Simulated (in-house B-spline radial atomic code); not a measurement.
**Rf⁵⁺: density, ELF and screening along the radius**

Aim: the shell structure of Rf⁵⁺ in the radial density, the electron localisation function and the screened nuclear charge, under several settings.

Program: in-house B-spline radial atomic code version 1. Level of theory: several methods, spin-polarised, as named in each step; spherical all-electron atom at the radial basis limit. These are calculated values, not measurements, unless marked.

### 1 What is computed

* element: rutherfordium (Z = 104)
* charge: +5
* electrons: 99
* configuration: [Rn] 5f13
* nucleus: point (non-relativistic runs) or finite (X2C runs)

Outer shells as boxes (Hund's rule):

[Rn] 5f13
```
[Rn] core
5f [↑↓][↑↓][↑↓][↑↓][↑↓][↑↓][↑ ]
```

Where spins are not typed, each open shell is filled with up spins first.

### 2 LDA (VWN5), X2C

The run's settings:

```ini
Z = 104
electrons = 99.0
configuration = [Rn] 5f13
hamiltonian = x2c
method = lda,vwn
spin_polarised = True
nucleus = fermi
rms_radius = 5.953235317554127
mass_number = 267
atomic_mass = 267.121787
speed_of_light = 137.035999084
```

On the command line:

```console
> python run_scf.py task.json out
```

task.json lists these runs, among others, and the program works through them in turn.

From the run's result record (rounded, not every field):

```text
{
  "status": "converged",
  "scf [iteration, energy, orbital gradient]": [
    [1, -38480.2878494, 2.45],
    [2, -38490.0514062, 0.757],
    [3, -38501.8124395, 0.153],
    [4, -38502.1768448, 0.0492],
    [5, -38502.2148751, 0.0256],
    [6, -38502.2212856, 0.00167],
    [7, -38502.2213011, 0.000909],
    [8, -38502.2213218, 0.000184],
    [9, -38502.2213228, 4.21e-06],
    [10, -38502.2213228, 6.38e-08]
  ],
  "energy [hartree]": {"total": -38502.2213227, "kinetic": 51118.8954502, "nuclear": -102959.868404, "coulomb": 13932.4089757, "xc": -593.65734416},
  "orbitals [hartree, bohr; first row names the columns]": [
    ["name", "occ", "eps", "<r>", "<r^2>", "<1/r>", "r_max"],
    ["1s up", 1.0, -5758.5596, 0.010231, 0.00015578, 188.59, 0.0052229],
    ["1s down", 1.0, -5758.5596, 0.010231, 0.00015578, 188.59, 0.0052229],
    ["2s up", 1.0, -1132.5453, 0.04598, 0.0025853, 46.237, 0.039246],
    ["2s down", 1.0, -1132.5449, 0.04598, 0.0025852, 46.237, 0.039246],
    ["2p up", 3.0, -905.17303, 0.044697, 0.0024749, 29.425, 0.034109],
    ["2p down", 3.0, -905.17257, 0.044697, 0.0024749, 29.425, 0.034109],
    ["3s up", 1.0, -298.45964, 0.12143, 0.017059, 15.847, 0.11321],
    ["3s down", 1.0, -298.45289, 0.12142, 0.017058, 15.847, 0.11321],
    ["3p up", 3.0, -236.78233, 0.12791, 0.019125, 11.487, 0.11823],
    ["3p down", 3.0, -236.77521, 0.12791, 0.019125, 11.488, 0.11822],
    ["3d up", 5.0, -188.35629, 0.1186, 0.016438, 10.099, 0.097837],
    ["3d down", 5.0, -188.35035, 0.11859, 0.016437, 10.099, 0.097836],
    ["4s up", 1.0, -82.906342, 0.26147, 0.077404, 6.5992, 0.2511],
    ["4s down", 1.0, -82.901413, 0.26147, 0.077404, 6.599, 0.25111],
    ["4p up", 3.0, -62.735167, 0.28568, 0.092867, 5.1157, 0.27284],
    ["4p down", 3.0, -62.730574, 0.28567, 0.092863, 5.1157, 0.27285],
    ["4d up", 5.0, -44.551879, 0.29711, 0.10154, 4.4862, 0.27705],
    ["4d down", 5.0, -44.546817, 0.2971, 0.10153, 4.4863, 0.27705],
    ["5s up", 1.0, -21.325012, 0.52562, 0.30929, 2.9598, 0.50631],
    ["5s down", 1.0, -21.305891, 0.5255, 0.30914, 2.9609, 0.50622],
    ["5p up", 3.0, -14.696072, 0.59577, 0.39881, 2.3584, 0.56686],
    ["5p down", 3.0, -14.673308, 0.59563, 0.39864, 2.3592, 0.56673],
    ["4f up", 7.0, -27.364671, 0.28544, 0.094341, 4.1195, 0.23502],
    ["4f down", 7.0, -27.357696, 0.28543, 0.094326, 4.1196, 0.23503],
    ["5d up", 5.0, -8.3805996, 0.68713, 0.536, 1.955, 0.63262],
    ["5d down", 5.0, -8.355777, 0.68707, 0.53596, 1.9555, 0.63244],
    ["6s up", 1.0, -4.9148822, 1.1248, 1.41, 1.2374, 1.0419],
    ["6s down", 1.0, -4.8960937, 1.1261, 1.4133, 1.2355, 1.0424],
    ["6p up", 3.0, -3.2666256, 1.377, 2.1177, 0.94915, 1.2491],
    ["6p down", 3.0, -3.253462, 1.3795, 2.1255, 0.94698, 1.2506],
    ["5f up", 7.0, -2.7795512, 0.90696, 0.97308, 1.445, 0.73851],
    ["5f down", 6.0, -2.7562886, 0.90863, 0.97737, 1.4432, 0.73851]
  ],
  "sum_r [bohr^k]": {"-1": 1060.813, "1": 45.59835, "2": 39.98069},
  "radius_at_0.001 [bohr]": 2.92,
  "radius_enclosing_fraction [bohr]": {"0.5": 0.303, "0.9": 1.082, "0.99": 1.916},
  "slater [hartree]": {
    "F0(6p up,6p up)": 0.65294,
    "F2(6p up,6p up)": 0.35951,
    "F0(6p up,6p down)": 0.65235,
    "F2(6p up,6p down)": 0.3592,
    "F0(6p up,5f up)": 0.75191,
    "F2(6p up,5f up)": 0.31938,
    "G2(6p up,5f up)": 0.18324,
    "G4(6p up,5f up)": 0.14011,
    "F0(6p up,5f down)": 0.75156,
    "F2(6p up,5f down)": 0.31946,
    "F0(6p down,6p down)": 0.65177,
    "F2(6p down,6p down)": 0.3589,
    "F0(6p down,5f up)": 0.75089,
    "F2(6p down,5f up)": 0.31862,
    "F0(6p down,5f down)": 0.75053,
    "F2(6p down,5f down)": 0.3187,
    "G2(6p down,5f down)": 0.18328,
    "G4(6p down,5f down)": 0.14001,
    "F0(5f up,5f up)": 0.99851,
    "F2(5f up,5f up)": 0.50202,
    "F4(5f up,5f up)": 0.33092,
    "F6(5f up,5f up)": 0.24427,
    "F0(5f up,5f down)": 0.99768,
    "F2(5f up,5f down)": 0.50141,
    "F4(5f up,5f down)": 0.33046,
    "F6(5f up,5f down)": 0.24391,
    "F0(5f down,5f down)": 0.99685,
    "F2(5f down,5f down)": 0.50081,
    "F4(5f down,5f down)": 0.33,
    "F6(5f down,5f down)": 0.24355
  }
}
```

Wall time 0.25 s (1 thread, shared host).

radius_at_0.001 is where the density falls to 0.001 electrons per bohr³.

The record's radial tables, every 2nd point:

```csv
r (bohr),4πr²n (1/bohr),ELF,screened charge r·V (e),reduced gradient s,4πr²(n↑−n↓)
0.00255,144.2,0.9979,101.5,0.7807,-0.00004
0.00393,170.0,0.9917,100.3,0.7602,-0.00004
0.00605,173.7,0.9494,98.70,0.7918,-0.00004
0.00931,151.8,0.6707,96.40,0.8133,-0.00004
0.0143,135.1,0.3133,93.21,0.5794,-0.00008
0.0221,170.9,0.5267,88.70,0.2889,-0.0002212
0.0339,213.2,0.7500,82.75,0.3825,-0.0002073
0.0522,175.4,0.4316,75.15,0.4662,0.003768
0.0804,189.3,0.5199,65.61,0.1921,0.04328
0.124,185.6,0.6198,54.45,0.4058,0.2155
0.190,140.6,0.4019,42.60,0.1778,0.4018
0.293,134.6,0.6783,30.65,0.4033,0.08304
0.451,59.55,0.3286,20.75,0.3041,0.3364
0.694,50.92,0.6090,12.42,0.3793,1.332
1.07,23.19,0.4830,7.316,0.5186,0.8235
1.64,6.787,0.4968,5.333,1.047,0.1364
2.53,0.4349,0.06471,5.011,3.932,0.003167
3.89,0.002462,0.0001136,5.000,31.32,-0.00001
```

### 3 PBE, X2C

Changes to the settings of step 2:

```diff
@@ -4,3 +4,3 @@
 hamiltonian = x2c
-method = lda,vwn
+method = pbe,pbe
 spin_polarised = True
```

Results of the run:

```text
{
  "status": "converged",
  "iterations": 10,
  "energy [hartree]": {"total": -38524.4193326, "kinetic": 51186.2231737, "nuclear": -103029.013483, "coulomb": 13934.4685317, "xc": -616.097555092},
  "orbitals [hartree, bohr; first row names the columns]": [
    ["name", "occ", "eps", "<r>"],
    ["1s up", 1.0, -5763.885, 0.01022],
    ["1s down", 1.0, -5763.885, 0.01022],
    ["2s up", 1.0, -1133.5477, 0.045942],
    ["2s down", 1.0, -1133.5475, 0.045942],
    ["2p up", 3.0, -905.33613, 0.044687],
    ["2p down", 3.0, -905.33585, 0.044687],
    ["3s up", 1.0, -298.72858, 0.12133],
    ["3s down", 1.0, -298.72169, 0.12133],
    ["3p up", 3.0, -236.82228, 0.12787],
    ["3p down", 3.0, -236.81488, 0.12786],
    ["3d up", 5.0, -188.34031, 0.11858],
    ["3d down", 5.0, -188.33433, 0.11858],
    ["4s up", 1.0, -83.008578, 0.26127],
    ["4s down", 1.0, -83.004278, 0.26127],
    ["4p up", 3.0, -62.767098, 0.28547],
    ["4p down", 3.0, -62.763567, 0.28547],
    ["4d up", 5.0, -44.547712, 0.29694],
    ["4d down", 5.0, -44.543739, 0.29693],
    ["5s up", 1.0, -21.316499, 0.52597],
    ["5s down", 1.0, -21.297402, 0.52582],
    ["5p up", 3.0, -14.694302, 0.59606],
    ["5p down", 3.0, -14.670746, 0.59588],
    ["4f up", 7.0, -27.341484, 0.28537],
    ["4f down", 7.0, -27.335009, 0.28536],
    ["5d up", 5.0, -8.3780578, 0.6872],
    ["5d down", 5.0, -8.3518329, 0.6871],
    ["6s up", 1.0, -4.8999258, 1.1248],
    ["6s down", 1.0, -4.8800442, 1.1261],
    ["6p up", 3.0, -3.2511471, 1.3769],
    ["6p down", 3.0, -3.237434, 1.3796],
    ["5f up", 7.0, -2.7703588, 0.90638],
    ["5f down", 6.0, -2.7455514, 0.90814]
  ],
  "sum_r [bohr^k]": {"-1": 1061.683, "1": 45.5888, "2": 39.96079}
}
```

It took 0.26 s on 1 thread, shared host.

The record's radial tables, every 4th point:

```csv
r (bohr),4πr²n (1/bohr),ELF,screened charge r·V (e),reduced gradient s,4πr²(n↑−n↓)
0.00255,144.5,0.9979,101.5,0.7811,-0.00004
0.00605,173.8,0.9493,98.70,0.7924,-0.00004
0.0143,135.0,0.3128,93.21,0.5791,-0.00010
0.0339,213.3,0.7503,82.75,0.3827,-0.0002528
0.0804,189.3,0.5202,65.61,0.1916,0.04299
0.190,140.6,0.4017,42.60,0.1769,0.4020
0.451,59.41,0.3274,20.75,0.3032,0.3330
1.07,23.19,0.4827,7.312,0.5181,0.8255
2.53,0.4368,0.06550,5.011,3.889,0.002943
```

### 4 Hartree-Fock, X2C

Changes to the settings of step 3:

```diff
@@ -4,3 +4,3 @@
 hamiltonian = x2c
-method = pbe,pbe
+method = hf
 spin_polarised = True
```

Results of the run:

```text
{
  "status": "converged",
  "iterations": 11,
  "energy [hartree]": {"total": -38511.8884514, "kinetic": 51140.8437094, "nuclear": -102986.70203, "coulomb": 13937.141893, "exact_exchange": -603.172023717},
  "orbitals [hartree, bohr; first row names the columns]": [
    ["name", "occ", "eps", "<r>"],
    ["1s up", 1.0, -5804.2218, 0.010215],
    ["1s down", 1.0, -5804.2219, 0.010215],
    ["2s up", 1.0, -1149.0056, 0.045915],
    ["2s down", 1.0, -1149.0052, 0.045915],
    ["2p up", 3.0, -917.84251, 0.04469],
    ["2p down", 3.0, -917.84201, 0.04469],
    ["3s up", 1.0, -306.43448, 0.12121],
    ["3s down", 1.0, -306.42115, 0.12121],
    ["3p up", 3.0, -243.18597, 0.12778],
    ["3p down", 3.0, -243.17001, 0.12778],
    ["3d up", 5.0, -193.43152, 0.11867],
    ["3d down", 5.0, -193.41374, 0.11866],
    ["4s up", 1.0, -87.049388, 0.26113],
    ["4s down", 1.0, -87.041548, 0.26114],
    ["4p up", 3.0, -66.16031, 0.28467],
    ["4p down", 3.0, -66.153494, 0.28466],
    ["4d up", 5.0, -47.125499, 0.29606],
    ["4d down", 5.0, -47.117187, 0.29603],
    ["5s up", 1.0, -23.015289, 0.52984],
    ["5s down", 1.0, -22.969107, 0.52944],
    ["5p up", 3.0, -16.147358, 0.59851],
    ["5p down", 3.0, -16.084461, 0.598],
    ["4f up", 7.0, -29.084099, 0.28459],
    ["4f down", 7.0, -29.063372, 0.28484],
    ["5d up", 5.0, -9.375527, 0.69054],
    ["5d down", 5.0, -9.284811, 0.69004],
    ["6s up", 1.0, -5.43111, 1.1379],
    ["6s down", 1.0, -5.3933648, 1.1408],
    ["6p up", 3.0, -3.5465064, 1.3748],
    ["6p down", 3.0, -3.5220838, 1.3798],
    ["5f up", 7.0, -3.1725462, 0.89766],
    ["5f down", 6.0, -3.1271618, 0.90036]
  ],
  "sum_r [bohr^k]": {"-1": 1061.105, "1": 45.53263, "2": 39.79475}
}
```

Run time: 0.41 s. Hardware: 1 thread, shared host.

Fields along the radius, from the same record (one point in 4):

```
r (bohr)  4πr²n (1/bohr)      ELF  screened charge r·V (e)  reduced gradient s  4πr²(n↑−n↓)
 0.00255           144.4   0.9980                    101.5              0.7800     -0.00001
 0.00605           173.9   0.9497                    98.70              0.7920     -0.00002
  0.0143           135.0   0.3120                    93.21              0.5796   -0.0001218
  0.0339           213.4   0.7510                    82.75              0.3826    -0.001078
  0.0804           189.3   0.5202                    65.61              0.1909      0.04094
   0.190           140.5   0.4002                    42.59              0.1756       0.4139
   0.451           58.97   0.3211                    20.74              0.3021       0.3267
    1.07           23.20   0.4818                    7.290              0.5218       0.8409
    2.53          0.4221  0.07131                    5.010               3.995    -0.001193
```

### 5 BLYP, X2C

Changes to the settings of step 4:

```diff
@@ -4,3 +4,3 @@
 hamiltonian = x2c
-method = hf
+method = b88,lyp
 spin_polarised = True
```

Results of the run:

```text
{
  "status": "converged",
  "iterations": 10,
  "energy [hartree]": {"total": -38526.0035496, "kinetic": 51190.4672376, "nuclear": -103032.481665, "coulomb": 13933.6887371, "xc": -617.677859542},
  "orbitals [hartree, bohr; first row names the columns]": [
    ["name", "occ", "eps", "<r>"],
    ["1s up", 1.0, -5764.3521, 0.01022],
    ["1s down", 1.0, -5764.3521, 0.01022],
    ["2s up", 1.0, -1133.6423, 0.045941],
    ["2s down", 1.0, -1133.642, 0.045941],
    ["2p up", 3.0, -905.43278, 0.044684],
    ["2p down", 3.0, -905.4325, 0.044684],
    ["3s up", 1.0, -298.73896, 0.12133],
    ["3s down", 1.0, -298.73205, 0.12133],
    ["3p up", 3.0, -236.83677, 0.12786],
    ["3p down", 3.0, -236.82936, 0.12786],
    ["3d up", 5.0, -188.35244, 0.11857],
    ["3d down", 5.0, -188.34644, 0.11857],
    ["4s up", 1.0, -82.995562, 0.26127],
    ["4s down", 1.0, -82.99119, 0.26128],
    ["4p up", 3.0, -62.756724, 0.28549],
    ["4p down", 3.0, -62.75311, 0.28549],
    ["4d up", 5.0, -44.540081, 0.29697],
    ["4d down", 5.0, -44.536034, 0.29696],
    ["5s up", 1.0, -21.312749, 0.52581],
    ["5s down", 1.0, -21.293454, 0.52566],
    ["5p up", 3.0, -14.684966, 0.59593],
    ["5p down", 3.0, -14.661195, 0.59576],
    ["4f up", 7.0, -27.334101, 0.28538],
    ["4f down", 7.0, -27.327584, 0.28537],
    ["5d up", 5.0, -8.3669203, 0.68712],
    ["5d down", 5.0, -8.3405967, 0.68704],
    ["6s up", 1.0, -4.8917157, 1.125],
    ["6s down", 1.0, -4.8722122, 1.1264],
    ["6p up", 3.0, -3.2445882, 1.3797],
    ["6p down", 3.0, -3.2311994, 1.3824],
    ["5f up", 7.0, -2.7598629, 0.90714],
    ["5f down", 6.0, -2.7351944, 0.90898]
  ],
  "sum_r [bohr^k]": {"-1": 1061.722, "1": 45.61526, "2": 40.05091}
}
```

Run time: 0.26 s. Hardware: 1 thread, shared host.

Fields along the radius, from the same record (one point in 4):

```csv
r (bohr),4πr²n (1/bohr),ELF,screened charge r·V (e),reduced gradient s,4πr²(n↑−n↓)
0.00256,144.8,0.9979,101.5,0.7806,-0.00004
0.00605,173.8,0.9493,98.70,0.7924,-0.00004
0.0143,135.0,0.3128,93.21,0.5790,-0.0001010
0.0340,213.3,0.7501,82.70,0.3840,-0.0002372
0.0805,189.5,0.5217,65.58,0.1917,0.04337
0.191,141.0,0.4080,42.45,0.1741,0.4023
0.452,59.38,0.3297,20.70,0.3008,0.3388
1.07,23.16,0.4823,7.322,0.5189,0.8244
2.53,0.4481,0.06732,5.011,3.821,0.002979
```

### 6 The runs side by side

| run | total energy (hartree) | highest level (eV) | radius holding 50 / 90 / 99 % (bohr) | radius at n = 0.001 (bohr) | ELF minima on the full grid (bohr) |
| --- | --- | --- | --- | --- | --- |
| LDA (VWN5), X2C | -38502.2213 | -75.002 | 0.303 / 1.08 / 1.92 | 2.92 | 0.014, 0.065, 0.15, 0.45, 1.1 |
| PBE, X2C | -38524.4193 | -74.710 | 0.303 / 1.08 / 1.92 | 2.92 | 0.014, 0.065, 0.15, 0.45, 1.1 |
| Hartree-Fock, X2C | -38511.8885 | -85.094 | 0.303 / 1.08 / 1.91 | 2.91 | 0.014, 0.065, 0.15, 0.45, 1.1 |
| BLYP, X2C | -38526.0035 | -74.428 | 0.303 / 1.08 / 1.92 | 2.94 | 0.014, 0.065, 0.15, 0.45, 1.1 |

**Reading.** In the first run ELF has 5 minima on the grid, which mark the borders between shells. On the record's full grid the screened charge (r times the electrostatic potential) falls from 103.8 near the nucleus to 5.00 at 4.8 bohr; far out it tends to the net charge, 5. The grid is coarse (about 24 % a step), so the places of minima are rough. For X2C runs ELF uses the non-relativistic kinetic energy density, and the fields carry no picture-change correction.
